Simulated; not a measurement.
# InF3: a trial structure relaxed, part 2 of 3

Aim: relax InF3 from this start, Cu3Au (L1_2) type (Pm-3m, No. 221), and see where it ends.

DFT PBE, scalar-relativistic, plane waves, PAW. The steps go on from the part before.

### 4 Rough relaxation on the coarse mesh

input.yaml reads:

```yaml
crystal:
  lattice:
    - [3.4684061177, 0.0, 0.0]
    - [0.0, 3.4684061177, 0.0]
    - [0.0, 0.0, 3.4684061177]
  atoms:
    - { symbol: In, position: [0.0, 0.0, 0.0] }
    - { symbol: F, position: [0.0, 0.5, 0.5] }
    - { symbol: F, position: [0.5, 0.0, 0.5] }
    - { symbol: F, position: [0.5, 0.5, 0.0] }
basis:
  ecutwfc: 420
kpoints:
  mp_grid: { grid: [6, 6, 6] }
hamiltonian:
  xc: pbe
scf:
  occupations: { method: gaussian, width: 0.1 }
  lower_state_search: "off"
output:
  forces: true
  stress: true
  eigenvalues: true
relax:
  adjacent_minimum: "off"
  f_tol: 0.04
  max_steps: 70
  cell: { stress_tol: 0.4 }
```

Started as:

```
> dft run input.yaml --threads 1 --pin off --max-ram 2560MiB --backend cpu --events-out ev --progress --plain --runs-dir out
```

Output (excerpt; [...] marks lines left out):

```text
Warning: RAYON_NUM_THREADS=1 ignored (pool sized by the plan → 1); use --threads N
[...]
Pseudopotentials: kind: paw
Pseudopotential: In, paw, valence charge 13, recommended cutoff 420 eV (normal), In.paw
Pseudopotential: F, paw, valence charge 7, recommended cutoff 420 eV (normal), F.paw
Functional definition: PBE
[...]
Crystal: 4 atoms, lattice volume = 41.724 Å³
[...]
--- Relaxed structure (1 steps of the walk, 1 accepted, 1 SCFs on fresh bases) ---
  F+E_penalty+E_count = -8021.64003061 eV   max|allowed force component| = 2.925e-29 eV/Å   (the final SCF, on the basis selected at the relaxed cell)
  cell:  # Å, volume = 41.7244 Å³
    - [3.4684061177, 0.0, 0.0]
    - [0.0, 3.4684061177, 0.0]
    - [0.0, 0.0, 3.4684061177]
  atoms:
    - { symbol: In, position: [0.0, 0.0, 0.0] }
    - { symbol: F, position: [0.0, 0.5, 0.5] }
    - { symbol: F, position: [0.5, 0.0, 0.5] }
    - { symbol: F, position: [0.5, 0.5, 0.0] }
```

Wall time 2 s (1 thread of Intel Xeon 6975P-C (Granite Rapids), shared host); peak memory 0.33 GiB.

The steps of the relaxation:

```
step  energy from step 1 (eV/cell)  largest force component (eV/Å)  pressure (GPa)  volume (Å³)
   1                        0.0000                          0.0000           -0.20        41.72
   2                        0.0000                          0.0000           -0.20        41.72
```

Step 1 is the start. Step 2 repeats the geometry before it on a plane-wave basis chosen anew for that cell, so its energy need not be comparable with the rows above.

|  | before | after | change |
| --- | --- | --- | --- |
| a (Å) | 3.468 | 3.468 | 0.0 % |
| b (Å) | 3.468 | 3.468 | 0.0 % |
| c (Å) | 3.468 | 3.468 | 0.0 % |
| volume (Å³/atom) | 10.43 | 10.43 | 0.0 % |
| shortest distance (Å) | 2.453 | 2.453 | 0.0 % |
| space group (0.01 Å) | Pm-3m | Pm-3m | same |

Forces and stress were held to the start's 48 operations: a distortion of lower symmetry was not tested.

### 5 Full relaxation

input.yaml: that of step 4 with these lines changed.

```diff
@@ -13,3 +13,3 @@
 kpoints:
-  mp_grid: { grid: [6, 6, 6] }
+  mp_grid: { grid: [14, 14, 14] }
 hamiltonian:
@@ -18,3 +18,2 @@
   occupations: { method: gaussian, width: 0.1 }
-  lower_state_search: "off"
 output:
@@ -25,4 +24,4 @@
   adjacent_minimum: "off"
-  f_tol: 0.04
-  max_steps: 70
-  cell: { stress_tol: 0.4 }
+  f_tol: 0.01
+  max_steps: 80
+  cell: { stress_tol: 0.05 }
```

Started as:

```
> dft run input.yaml --threads 1 --pin off --max-ram 2560MiB --backend cpu --events-out ev --progress --plain --runs-dir out
```

Output (excerpt; [...] marks lines left out):

```text
Warning: RAYON_NUM_THREADS=1 ignored (pool sized by the plan → 1); use --threads N
[...]
[... 4 set-up lines as earlier in the session ...]
[...]
Crystal: 4 atoms, lattice volume = 41.724 Å³
[...]
  cell:  # Å, volume = 41.6766 Å³
    - [3.4670828739535557, 2.8086478355647186e-35, -4.012354050806741e-36]
    - [0.0, 3.4670828739535557, 0.0]
    - [-4.012354050806741e-36, 0.0, 3.4670828739535557]
  atoms:
    - { symbol: In, position: [-1.1749048250303738e-37, 3.8410350049069915e-38, 2.7113188269931707e-38] }
    - { symbol: F, position: [-1.1749048250303738e-37, 0.5, 0.5] }
    - { symbol: F, position: [0.5, -1.129716177913871e-38, 0.5] }
    - { symbol: F, position: [0.5, 0.5, 9.0377294233106e-39] }
```

It took 12 s on 1 thread of Intel Xeon 6975P-C (Granite Rapids), shared host; peak memory 0.41 GiB.

The steps of the relaxation:

| step | energy from step 1 (eV/cell) | largest force component (eV/Å) | pressure (GPa) | volume (Å³) |
| --- | --- | --- | --- | --- |
| 1 | 0.0000 | 0.0000 | -0.15 | 41.72 |
| 2 | -0.0003 | 0.0000 | 0.01 | 41.68 |
| 3 | 0.0000 | 0.0000 | 0.00 | 41.68 |

Step 1 is the start. Step 3 repeats the geometry before it on a plane-wave basis chosen anew for that cell, so its energy need not be comparable with the rows above.

|  | before | after | change |
| --- | --- | --- | --- |
| a (Å) | 3.468 | 3.467 | 0.0 % |
| b (Å) | 3.468 | 3.467 | 0.0 % |
| c (Å) | 3.468 | 3.467 | 0.0 % |
| volume (Å³/atom) | 10.43 | 10.42 | -0.1 % |
| shortest distance (Å) | 2.453 | 2.452 | 0.0 % |
| space group (0.01 Å) | Pm-3m | Pm-3m | same |

The run keeps the 48 symmetry operations of the start, so it could not have lowered the symmetry.

### 6 Changing settings: mp_grid.grid [7, 7, 7], mp_grid.shift [0.5, 0.5, 0.5], spin_polarized true

input.yaml reads:

```yaml
crystal:
  lattice:
    - [3.467082874, 0.0, 0.0]
    - [0.0, 3.467082874, 0.0]
    - [0.0, 0.0, 3.467082874]
  atoms:
    - { symbol: In, position: [0.0, 0.0, 0.0] }
    - { symbol: F, position: [0.0, 0.5, 0.5] }
    - { symbol: F, position: [0.5, 0.0, 0.5] }
    - { symbol: F, position: [0.5, 0.5, 0.0] }
basis:
  ecutwfc: 420
kpoints:
  mp_grid: { grid: [7, 7, 7], shift: [0.5, 0.5, 0.5] }
hamiltonian:
  xc: pbe
scf:
  occupations: { method: gaussian, width: 0.1 }
output:
  forces: true
  eigenvalues: true
  stress: true
magnetization:
  spin_polarized: true
```

Started as:

```
> dft run input.yaml --threads 1 --pin off --max-ram 2560MiB --backend cpu --events-out ev --progress --plain --runs-dir out
```

Output (excerpt; [...] marks lines left out):

```text
Warning: RAYON_NUM_THREADS=1 ignored (pool sized by the plan → 1); use --threads N
[...]
[... 4 set-up lines as earlier in the session ...]
[...]
Crystal: 4 atoms, lattice volume = 41.677 Å³
[...]
--- Stress (GPa, compression-positive) ---
       -0.037978       0.000000       0.000000
        0.000000      -0.037978       0.000000
        0.000000       0.000000      -0.037978
  P = ⅓ Tr σ = -0.0380 GPa (-0.380 kbar)
--- Band table (eV; the first three rows and the last of 40) ---
  k-point 0 ↑: bands = ["-14.3046", "-12.4694", "-12.4694", "-5.5487", "-5.5487", "-5.4523", "-5.4471", "-5.4471", "3.2501", "3.5957", "3.5957", "5.7590", "5.7590", "5.8646", "6.6172", "7.4923", "7.4923", "8.0783", "19.6160", "19.6160", "19.9655"]
[...]
```

Wall time 1.1 s (1 thread of Intel Xeon 6975P-C (Granite Rapids), shared host); peak memory 0.31 GiB.

```tsv
run	ending	energy change	pressure (GPa)	gap (eV)	force (eV/Å)	cycles	time
step 5	converged	0	0.0	0.00	0.00	-	12 s
variant	converged	+0.6 meV/atom	0.0	0.19	0.00	12	1.1 s
```

Changing the k-point mesh and spin polarisation moves the energy by +0.6 meV/atom, and a gap of 0.19 eV opens on the mesh. A gap read on a mesh depends on which points the mesh holds, and a coarse mesh shifts the density too.

### 7 Reference for the rattle test

input.yaml reads:

```yaml
crystal:
  lattice:
    - [3.467082874, 0.0, 0.0]
    - [0.0, 3.467082874, 0.0]
    - [0.0, 0.0, 6.9341657479]
  atoms:
    - { symbol: In, position: [1.0, 0.0, 0.0] }
    - { symbol: In, position: [0.0, 0.0, 0.5] }
    - { symbol: F, position: [0.0, 0.5, 0.25] }
    - { symbol: F, position: [1.0, 0.5, 0.75] }
    - { symbol: F, position: [0.5, 0.0, 0.25] }
    - { symbol: F, position: [0.5, 0.0, 0.75] }
    - { symbol: F, position: [0.5, 0.5, 0.0] }
    - { symbol: F, position: [0.5, 0.5, 0.5] }
basis:
  ecutwfc: 420
kpoints:
  mp_grid: { grid: [8, 8, 4] }
hamiltonian:
  xc: pbe
scf:
  occupations: { method: gaussian, width: 0.1 }
output:
  forces: true
  stress: true
  eigenvalues: true
```

Started as:

```
> dft run input.yaml --threads 1 --pin off --max-ram 2560MiB --backend cpu --events-out ev --progress --plain --runs-dir out
```

Output (excerpt; [...] marks lines left out):

```text
[...]
SCF converged after 7 iterations
Free energy (F): -16043.274690 eV
[...]
E sigma→0 (E₀):  -16043.273738 eV
Entropy (-TS):   -0.001905 eV (-0.238 meV/atom)
Fermi energy:    7.993175 eV
[...]
--- Forces (eV/Å), atoms counted from 1 ---
  atom   1  In     0.00000000    -0.00000000     0.00000000
  atom   2  In     0.00000000    -0.00000000     0.00000000
  atom   3  F      0.00000000     0.00000000     0.00000000
[...]
  atom   5  F      0.00000000     0.00000000     0.00000000
  atom   6  F      0.00000000     0.00000000     0.00000000
  atom   7  F      0.00000000     0.00000000     0.00000000
  atom   8  F      0.00000000     0.00000000     0.00000000
[...]
--- Stress (GPa, compression-positive) ---
       -0.060682      -0.000000       0.000000
        0.000000      -0.060682       0.000000
        0.000000       0.000000      -0.060683
  P = ⅓ Tr σ = -0.0607 GPa (-0.607 kbar)
--- Band table (eV; the first three rows and the last of 45) ---
[...]
```

Run time: 4.4 s. Hardware: 1 thread of Intel Xeon 6975P-C (Granite Rapids), shared host; peak memory 0.42 GiB.

The cell is 2 times the relaxed one, so that distortions of longer period can show.

(Continued in part 3 of 3.)
